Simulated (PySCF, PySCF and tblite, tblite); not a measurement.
# C5H8F2S: a path driven as ring inversion, and NMR exchange

Aim: the barrier and rate of ring inversion in C5H8F2S (`FC1(F)CCCSC1`), and what it does to NMR lines.

Programs: PySCF 2.14.0 with density-fitted response routines of our own, and tblite 0.8.0. All values are computed, except where a source is named. Atoms count from 0 throughout.

## 1. The molecule as given

16 atoms, charge 0, multiplicity 1; geometry from: force field or distance geometry start.

Bonds of the start (Å): C1–C3 1.52, C1–C7 1.53, C1–F2 1.34, C3–C4 1.54, C3–H8 1.08, C3–H9 1.09, C4–C5 1.52, C4–H10 1.10, C4–H11 1.09, C5–H12 1.08, C5–H13 1.10, C5–S6 1.81, C7–H14 1.10, C7–H15 1.09, F0–C1 1.36, S6–C7 1.82.

## 2. GFN2-xTB relaxation, start minimum

Job settings and geometry (Å):

```
{"job": {"xc": "GFN2-xTB", "basis": "xTB", "kind": "relax"}, "charge": 0, "multiplicity": 1}
F     -1.826300     0.483200     1.117900
C     -1.373800     0.088100    -0.102300
F     -2.403200     0.211600    -0.954200
C     -0.259000     1.028800    -0.546300
C      0.988300     0.928500     0.343600
C      1.616100    -0.456900     0.325800
S      0.502400    -1.715200     0.996500
C     -0.958900    -1.379000    -0.030000
H     -0.628400     2.048100    -0.510500
H     -0.003100     0.812800    -1.578800
H      1.724300     1.651000    -0.034700
H      0.745100     1.228300     1.365200
H      1.904200    -0.744000    -0.677700
H      2.534900    -0.452100     0.934700
H     -1.798300    -1.964500     0.370700
H     -0.772000    -1.759900    -1.031500
```

The run is started by

```console
$ OMP_NUM_THREADS=1 python ens_run.py task.json out
```

This one command runs the whole study; its stages follow in the order run.

Log:

```text
step      E/eV     max force
  0    -748.62774    1.250
  1    -748.66394    0.254
  2    -748.67355    0.207
  3    -748.68140    0.247
  4    -748.68669    0.162
  5    -748.68991    0.093
  6    -748.69144    0.096
  7    -748.69257    0.103
  8    -748.69339    0.065
  9    -748.69389    0.052
 10    -748.69426    0.048
 11    -748.69473    0.078
 12    -748.69538    0.086
 13    -748.69611    0.062
 14    -748.69675    0.049
 15    -748.69727    0.052
 16    -748.69776    0.061
 17    -748.69824    0.056
 18    -748.69858    0.036
 19    -748.69876    0.030
 20    -748.69888    0.026
 21    -748.69896    0.021
 22    -748.69900    0.014
 23    -748.69902    0.011
 24    -748.69903    0.009
 25    -748.69904    0.008
 26    -748.69905    0.006
 27    -748.69906    0.008
 28    -748.69906    0.008
 29    -748.69907    0.006
 30    -748.69908    0.005
 31    -748.69908    0.006
 32    -748.69909    0.005
 33    -748.69909    0.006
 34    -748.69910    0.007
 35    -748.69910    0.006
 36    -748.69911    0.005
 37    -748.69911    0.007
 38    -748.69912    0.009
 39    -748.69913    0.007
 40    -748.69913    0.005
 41    -748.69913    0.004
 42    -748.69913    0.005
 43    -748.69914    0.007
 44    -748.69914    0.006
 45    -748.69914    0.003
 46    -748.69914    0.003
```

The energy fell by 0.071 eV, and the atoms moved 0.05 Å (root mean square).

## 3. Relaxed scan, ring torsion 3 driven

Job settings and geometry (Å):

```
{"job": {"xc": "GFN2-xTB", "basis": "xTB", "coordinate": [["t", [4, 5, 6, 7], 1.0]], "kind": "drive"}, "charge": 0, "multiplicity": 1}
F     -1.828832     0.487977     1.121248
C     -1.342985     0.087386    -0.086153
F     -2.411512     0.204676    -0.941367
C     -0.241937     1.035027    -0.547952
C      0.996093     0.943488     0.341363
C      1.604905    -0.448215     0.309271
S      0.474729    -1.661406     1.062660
C     -0.942829    -1.379966    -0.035322
H     -0.648004     2.048192    -0.529034
H      0.004148     0.781495    -1.581320
H      1.734851     1.670368    -0.002615
H      0.723024     1.193157     1.368729
H      1.822254    -0.769687    -0.710640
H      2.516110    -0.494499     0.902708
H     -1.769158    -1.970012     0.360130
H     -0.698454    -1.719038    -1.043116
```

Log:

```text
point  coordinate     E/eV
  0     44.400     -748.65293
  1     30.000     -748.55682
  2     15.200     -748.46166
  3     -0.300     -748.54713
  4    -14.800     -748.57494
  5    -29.100     -748.59011
  6    -43.500     -748.57970
  7    -58.400     -748.57021
```

The highest point is number 2, 4.4 kcal/mol above the first.

## 4. Relaxed scan, ring torsion 0 driven

Job settings and geometry (Å):

```
{"job": {"xc": "GFN2-xTB", "basis": "xTB", "coordinate": [["t", [7, 1, 3, 4], 1.0]], "kind": "drive"}, "charge": 0, "multiplicity": 1}
F     -1.425862     0.270582     1.320406
C     -1.267429     0.023910    -0.016042
F     -2.513795     0.233292    -0.541820
C     -0.289219     1.023813    -0.617272
C      1.047856     1.024636     0.132753
C      1.474213    -0.379762     0.557567
S      0.883097    -1.629749    -0.624341
C     -0.881953    -1.439012    -0.227706
H     -0.743926     2.014551    -0.582858
H     -0.144205     0.744050    -1.661999
H      1.803390     1.463947    -0.519040
H      0.966849     1.644774     1.027265
H      2.556951    -0.475606     0.595707
H      1.059586    -0.647022     1.529884
H     -1.112569    -2.014919     0.670299
H     -1.442557    -1.842839    -1.069478
```

Log:

```text
point  coordinate     E/eV
  0    -55.500     -748.55551
  1    -41.500     -748.48303
  2    -27.300     -748.40923
  3    -12.700     -748.36662
  4      2.000     -748.40687
  5     16.500     -748.48166
  6     30.600     -748.57788
  7     44.500     -748.66173
  8     58.000     -748.69824
```

The highest point is number 3, 4.4 kcal/mol above the first.

## 5. Nudged elastic band, leg 1

Job settings and geometry (Å):

```
{"job": {"xc": "GFN2-xTB", "basis": "xTB", "kind": "neb"}, "charge": 0, "multiplicity": 1}
F     -1.828832     0.487977     1.121248
C     -1.342985     0.087386    -0.086153
F     -2.411512     0.204676    -0.941367
C     -0.241937     1.035027    -0.547952
C      0.996093     0.943488     0.341363
C      1.604905    -0.448215     0.309271
S      0.474729    -1.661406     1.062660
C     -0.942829    -1.379966    -0.035322
H     -0.648004     2.048192    -0.529034
H      0.004148     0.781495    -1.581320
H      1.734851     1.670368    -0.002615
H      0.723024     1.193157     1.368729
H      1.822254    -0.769687    -0.710640
H      2.516110    -0.494499     0.902708
H     -1.769158    -1.970012     0.360130
H     -0.698454    -1.719038    -1.043116
```

Log:

```text
image   E - E0 / eV
  0       0.0000
  1       0.0755
  2       0.2456
  3       0.2125
  4       0.1187
  5       0.1321
  6       0.1086
```

The highest point is number 2, 5.7 kcal/mol above the first.

## 6. Saddle search, leg 1

Job settings and geometry (Å):

```
{"job": {"xc": "GFN2-xTB", "basis": "xTB", "kind": "saddle"}, "charge": 0, "multiplicity": 1}
F     -1.854492     0.613363     1.005394
C     -1.342771     0.103692    -0.157524
F     -2.377530     0.218237    -1.049104
C     -0.189543     0.983081    -0.610876
C      0.941191     0.905624     0.410446
C      1.727892    -0.379507     0.255809
S      0.699853    -1.901004     0.258770
C     -1.043842    -1.377075     0.028871
H     -0.570012     2.002776    -0.694170
H      0.141810     0.649656    -1.595419
H      1.625716     1.744082     0.267487
H      0.522626     0.980230     1.415973
H      2.287181    -0.379408    -0.680284
H      2.422465    -0.515924     1.084265
H     -1.582281    -1.734260     0.908228
H     -1.408262    -1.913562    -0.847866
```

Log:

```text
step      E/eV     max force
  0    -748.45351   0.0640
  1    -748.44779   0.0978
  2    -748.44837   0.1391
  3    -748.44954   0.0166
  4    -748.44951   0.0395
  5    -748.44957   0.0032
lowest wavenumbers (cm-1): -128.7 62.9 238.3 289.0 313.2 348.8
```

Point group C1; 1 imaginary mode, 129i cm⁻¹, carried by S6, C7, H15, H14. Steps downhill from it reached both ends.

## 7. Nudged elastic band, leg 2

Job settings and geometry (Å):

```
{"job": {"xc": "GFN2-xTB", "basis": "xTB", "kind": "neb"}, "charge": 0, "multiplicity": 1}
F     -2.162491     0.643490     0.681919
C     -1.371560     0.104491    -0.301495
F     -2.189010     0.036058    -1.390710
C     -0.204505     1.043085    -0.586814
C      0.901354     0.836288     0.445749
C      1.676320    -0.456193     0.199863
S      0.647724    -1.761907    -0.571729
C     -0.952870    -1.296851     0.136664
H     -0.580670     2.066519    -0.557899
H      0.162299     0.834001    -1.593127
H      1.598376     1.674563     0.406499
H      0.453636     0.827377     1.441959
H      2.489135    -0.299303    -0.507989
H      2.089491    -0.853731     1.126876
H     -0.892107    -1.336335     1.224571
H     -1.680483    -2.028554    -0.211474
```

Log:

```text
image   E - E0 / eV
  0       0.0000
  1       0.0109
  2       0.0236
  3       0.0302
  4       0.0200
  5       0.0101
  6      -0.0002
```

The highest point is number 3, 0.7 kcal/mol above the first.

## 8. Saddle search, leg 2

Job settings and geometry (Å):

```
{"job": {"xc": "GFN2-xTB", "basis": "xTB", "kind": "saddle"}, "charge": 0, "multiplicity": 1}
F     -1.949952     0.487426     0.970323
C     -1.354135     0.071741    -0.191491
F     -2.354801     0.130636    -1.121102
C     -0.255969     1.050997    -0.587733
C      0.984314     0.945145     0.300590
C      1.589770    -0.465272     0.360006
S      0.742988    -1.640637    -0.741948
C     -0.894867    -1.375555    -0.017918
H     -0.671315     2.058219    -0.519622
H     -0.002060     0.850958    -1.629891
H      1.726604     1.644471    -0.087088
H      0.721181     1.263608     1.310439
H      2.632226    -0.473368     0.051411
H      1.522884    -0.883700     1.365360
H     -0.843880    -1.612967     1.046323
H     -1.592988    -2.051701    -0.507659
```

Log:

```text
step      E/eV     max force
  0    -748.56041   0.0305
  1    -748.56667   0.0922
  2    -748.56363   0.0320
  3    -748.56596   0.0284
  4    -748.56832   0.0517
  5    -748.56868   0.0129
  6    -748.56868   0.0010
lowest wavenumbers (cm-1): -55.5 134.3 191.8 301.7 325.8 349.1
```

Point group C1; 1 imaginary mode, 56i cm⁻¹, carried by C5, F0, C7, H13. Steps downhill from it reached both ends.

## 9. Nudged elastic band, leg 3

Job settings and geometry (Å):

```
{"job": {"xc": "GFN2-xTB", "basis": "xTB", "kind": "neb"}, "charge": 0, "multiplicity": 1}
F     -1.425862     0.270582     1.320406
C     -1.267429     0.023910    -0.016042
F     -2.513795     0.233292    -0.541820
C     -0.289219     1.023813    -0.617272
C      1.047856     1.024636     0.132753
C      1.474213    -0.379762     0.557567
S      0.883097    -1.629749    -0.624341
C     -0.881953    -1.439012    -0.227706
H     -0.743926     2.014551    -0.582858
H     -0.144205     0.744050    -1.661999
H      1.803390     1.463947    -0.519040
H      0.966849     1.644774     1.027265
H      2.556951    -0.475606     0.595707
H      1.059586    -0.647022     1.529884
H     -1.112569    -2.014919     0.670299
H     -1.442557    -1.842839    -1.069478
```

Log:

```text
image   E - E0 / eV
  0       0.0000
  1       0.0848
  2       0.2099
  3       0.1958
  4       0.0984
  5      -0.0380
  6      -0.1083
```

The highest point is number 2, 4.8 kcal/mol above the first.

## 10. Saddle search, leg 3

Job settings and geometry (Å):

```
{"job": {"xc": "GFN2-xTB", "basis": "xTB", "kind": "saddle"}, "charge": 0, "multiplicity": 1}
F     -2.132032     0.236027     0.880057
C     -1.336134    -0.016079    -0.210342
F     -2.208455     0.051145    -1.265522
C     -0.339787     1.140729    -0.373235
C      1.133144     0.960591     0.050148
C      1.520182    -0.429617     0.526127
S      0.873009    -1.678488    -0.623069
C     -0.838142    -1.455444    -0.088792
H     -0.774302     1.974725     0.181598
H     -0.378824     1.405337    -1.430713
H      1.760756     1.203789    -0.809378
H      1.371047     1.672659     0.841935
H      2.601793    -0.542036     0.542092
H      1.124238    -0.654655     1.518589
H     -0.908538    -1.765279     0.956744
H     -1.467954    -2.103405    -0.696236
```

Log:

```text
step      E/eV     max force
  0    -748.38087   0.0498
  1    -748.37575   0.0903
  2    -748.37846   0.0378
  3    -748.37599   0.0439
  4    -748.37443   0.0615
  5    -748.37405   0.0670
  6    -748.37538   0.0322
  7    -748.37709   0.0596
  8    -748.37854   0.0706
  9    -748.37983   0.0766
 10    -748.38121   0.0779
 11    -748.38368   0.0519
 12    -748.38586   0.1196
 13    -748.38494   0.0120
 14    -748.38662   0.0347
 15    -748.38561   0.0091
 16    -748.38662   0.0091
 17    -748.38814   0.0220
 18    -748.38980   0.0230
 19    -748.39157   0.0222
 20    -748.39413   0.0348
 21    -748.39694   0.0233
 22    -748.40042   0.0692
 23    -748.39851   0.0119
 24    -748.40065   0.0249
 25    -748.40277   0.0289
 26    -748.40488   0.0160
 27    -748.40756   0.0444
 28    -748.40603   0.0097
 29    -748.40759   0.0174
 30    -748.40911   0.0197
 31    -748.41062   0.0122
 32    -748.41264   0.0291
 33    -748.41467   0.0327
 34    -748.41673   0.0365
 35    -748.41882   0.0496
 36    -748.42114   0.0193
 37    -748.42424   0.0568
 38    -748.42246   0.0110
 39    -748.42432   0.0220
 40    -748.42626   0.0273
 41    -748.42832   0.0177
 42    -748.43119   0.0435
 43    -748.42949   0.0122
 44    -748.43115   0.0187
 45    -748.43284   0.0215
 46    -748.43457   0.0151
 47    -748.43694   0.0311
 48    -748.43930   0.0357
 49    -748.44157   0.0370
 50    -748.44370   0.0362
 51    -748.44630   0.0349
 52    -748.44833   0.1062
 53    -748.44753   0.0131
 54    -748.44873   0.0349
 55    -748.44809   0.0086
 56    -748.44874   0.0081
 57    -748.44934   0.0199
 58    -748.44956   0.0221
 59    -748.44958   0.0014
lowest wavenumbers (cm-1): -128.5 62.4 238.9 288.9 314.1 348.6
```

Point group C1; 1 imaginary mode, 128i cm⁻¹, carried by S6, C7, H14, H15. It was not shown to link both ends.

## 11. Saddle search, leg 3

Job settings and geometry (Å):

```
{"job": {"xc": "GFN2-xTB", "basis": "xTB", "kind": "saddle"}, "charge": 0, "multiplicity": 1}
F     -2.198902     0.227884     0.802752
C     -1.336861    -0.020893    -0.241071
F     -2.147307     0.029566    -1.342737
C     -0.346961     1.152365    -0.337698
C      1.139521     0.952924     0.029115
C      1.524188    -0.433974     0.516277
S      0.867507    -1.699706    -0.608593
C     -0.838426    -1.454577    -0.066334
H     -0.772143     1.945880     0.279921
H     -0.407554     1.487845    -1.375449
H      1.742772     1.178974    -0.851382
H      1.412328     1.669142     0.807533
H      2.606557    -0.546885     0.529351
H      1.131064    -0.644778     1.511749
H     -0.900507    -1.719769     0.991475
H     -1.475276    -2.123998    -0.644912
```

Log:

```text
step      E/eV     max force
  0    -748.36662   0.1122
  1    -748.36987   0.0908
  2    -748.37305   0.1158
  3    -748.37577   0.0875
  4    -748.37754   0.0680
  5    -748.37902   0.0827
  6    -748.38114   0.0672
  7    -748.38255   0.1320
  8    -748.38236   0.0132
  9    -748.38364   0.0381
 10    -748.38288   0.0081
 11    -748.38366   0.0091
 12    -748.38451   0.0144
 13    -748.38543   0.0132
 14    -748.38683   0.0210
 15    -748.38838   0.0231
 16    -748.39009   0.0136
 17    -748.39252   0.0362
 18    -748.39109   0.0092
 19    -748.39252   0.0150
 20    -748.39401   0.0169
 21    -748.39554   0.0111
 22    -748.39767   0.0244
 23    -748.39983   0.0289
 24    -748.40198   0.0266
 25    -748.40478   0.0399
 26    -748.40770   0.0268
 27    -748.41092   0.0861
 28    -748.40927   0.0122
 29    -748.41131   0.0289
 30    -748.41335   0.0336
 31    -748.41545   0.0184
 32    -748.41819   0.0514
 33    -748.41663   0.0094
 34    -748.41827   0.0186
 35    -748.41998   0.0233
 36    -748.42177   0.0155
 37    -748.42430   0.0381
 38    -748.42280   0.0102
 39    -748.42427   0.0155
 40    -748.42579   0.0190
 41    -748.42737   0.0140
 42    -748.42962   0.0287
 43    -748.43195   0.0347
 44    -748.43434   0.0367
 45    -748.43674   0.0367
 46    -748.44005   0.0357
 47    -748.44380   0.1070
 48    -748.44186   0.0168
 49    -748.44411   0.0370
 50    -748.44281   0.0127
 51    -748.44408   0.0132
 52    -748.44525   0.0170
 53    -748.44633   0.0162
 54    -748.44761   0.0227
 55    -748.44860   0.0244
 56    -748.44929   0.0130
 57    -748.44954   0.0287
 58    -748.44958   0.0022
lowest wavenumbers (cm-1): -128.5 62.2 238.9 288.9 314.1 348.6
```

Point group C1; 1 imaginary mode, 128i cm⁻¹, carried by S6, C7, H14, H15. It was not shown to link both ends.

## 12. Shieldings, start: B3LYP/pcSseg-1

Job settings and geometry (Å):

```
{"job": {"kind": "nmr", "xc": "B3LYP", "basis": "pcSseg-1", "pop": false}, "charge": 0, "multiplicity": 1}
F     -1.828832     0.487977     1.121248
C     -1.342985     0.087386    -0.086153
F     -2.411512     0.204676    -0.941367
C     -0.241937     1.035027    -0.547952
C      0.996093     0.943488     0.341363
C      1.604905    -0.448215     0.309271
S      0.474729    -1.661406     1.062660
C     -0.942829    -1.379966    -0.035322
H     -0.648004     2.048192    -0.529034
H      0.004148     0.781495    -1.581320
H      1.734851     1.670368    -0.002615
H      0.723024     1.193157     1.368729
H      1.822254    -0.769687    -0.710640
H      2.516110    -0.494499     0.902708
H     -1.769158    -1.970012     0.360130
H     -0.698454    -1.719038    -1.043116
```

Log:

```text
coarse grid: 14192 points
cycle   1  E = -793.0330887763  dE =  9.924e-01  |g| = 7.624e-01  |ddm| = 3.584e+00
cycle   2  E = -792.9301821939  dE =  1.029e-01  |g| = 1.147e+00  |ddm| = 1.194e+00
cycle   3  E = -793.1342054322  dE = -2.040e-01  |g| = 8.900e-02  |ddm| = 6.950e-01
cycle   4  E = -793.1356115524  dE = -1.406e-03  |g| = 4.192e-02  |ddm| = 1.044e-01
cycle   5  E = -793.1359931988  dE = -3.816e-04  |g| = 8.227e-03  |ddm| = 4.040e-02
cycle   6  E = -793.1360090794  dE = -1.588e-05  |g| = 2.578e-03  |ddm| = 1.370e-02
cycle   7  E = -793.1360104798  dE = -1.400e-06  |g| = 5.810e-04  |ddm| = 3.332e-03
final grid: 133976 points
cycle   8  E = -793.2062793682  dE = -4.552e-05  |g| = 8.048e-03  |ddm| = 2.770e-02
cycle   9  E = -793.2062637603  dE =  1.561e-05  |g| = 1.233e-02  |ddm| = 1.395e-02
cycle  10  E = -793.2062920960  dE = -2.834e-05  |g| = 7.958e-04  |ddm| = 8.765e-03
cycle  11  E = -793.2062922154  dE = -1.194e-07  |g| = 2.307e-04  |ddm| = 1.015e-03
cycle  12  E = -793.2062922260  dE = -1.056e-08  |g| = 6.435e-05  |ddm| = 2.287e-04
cycle  13  E = -793.2062922269  dE = -9.286e-10  |g| = 1.682e-05  |ddm| = 8.769e-05
converged SCF energy = -793.2062922269

GIAO shielding tensors (ppm)
atom      isotropic    diamagn.    paramagn.     s11        s22        s33       span
  0 F      294.789     475.456    -180.667    219.245    298.514    366.609    147.363
  1 C       54.969     241.992    -187.023     36.906     44.876     83.125     46.220
  2 F      274.097     473.588    -199.490    175.431    309.472    337.390    161.959
  3 C      140.839     249.302    -108.463    132.238    137.764    152.515     20.277
  4 C      149.747     247.250     -97.503    137.228    146.851    165.162     27.934
  5 C      144.981     248.940    -103.959    138.075    145.423    151.446     13.372
  6 S      478.577    1055.286    -576.710    350.224    415.079    670.427    320.204
  7 C      138.755     250.915    -112.160    126.049    137.233    152.983     26.934
  8 H       29.533      29.639      -0.106     25.485     28.282     34.833      9.348
  9 H       30.316      31.407      -1.092     27.142     28.916     34.889      7.747
 10 H       29.812      29.405       0.406     24.368     27.791     37.276     12.908
 11 H       29.719      30.286      -0.566     26.803     28.012     34.342      7.539
 12 H       29.370      30.520      -1.149     24.404     28.144     35.563     11.160
 13 H       29.447      29.214       0.233     24.415     27.212     36.715     12.300
 14 H       28.895      28.833       0.062     24.349     27.429     34.907     10.558
 15 H       28.881      30.457      -1.577     23.882     28.487     34.273     10.391
```

It took 21 s on 1 thread of INTEL XEON PLATINUM 8581C at 2.10GHz, shared host; peak memory 0.85 GiB.

This run: HOMO -6.45 eV, LUMO 0.54 eV; dipole 2.69 D.

[end of part 1 of 3]

Hardware for the timed runs behind this: one thread of Intel Xeon Platinum 8581C. The machines were shared with other jobs.
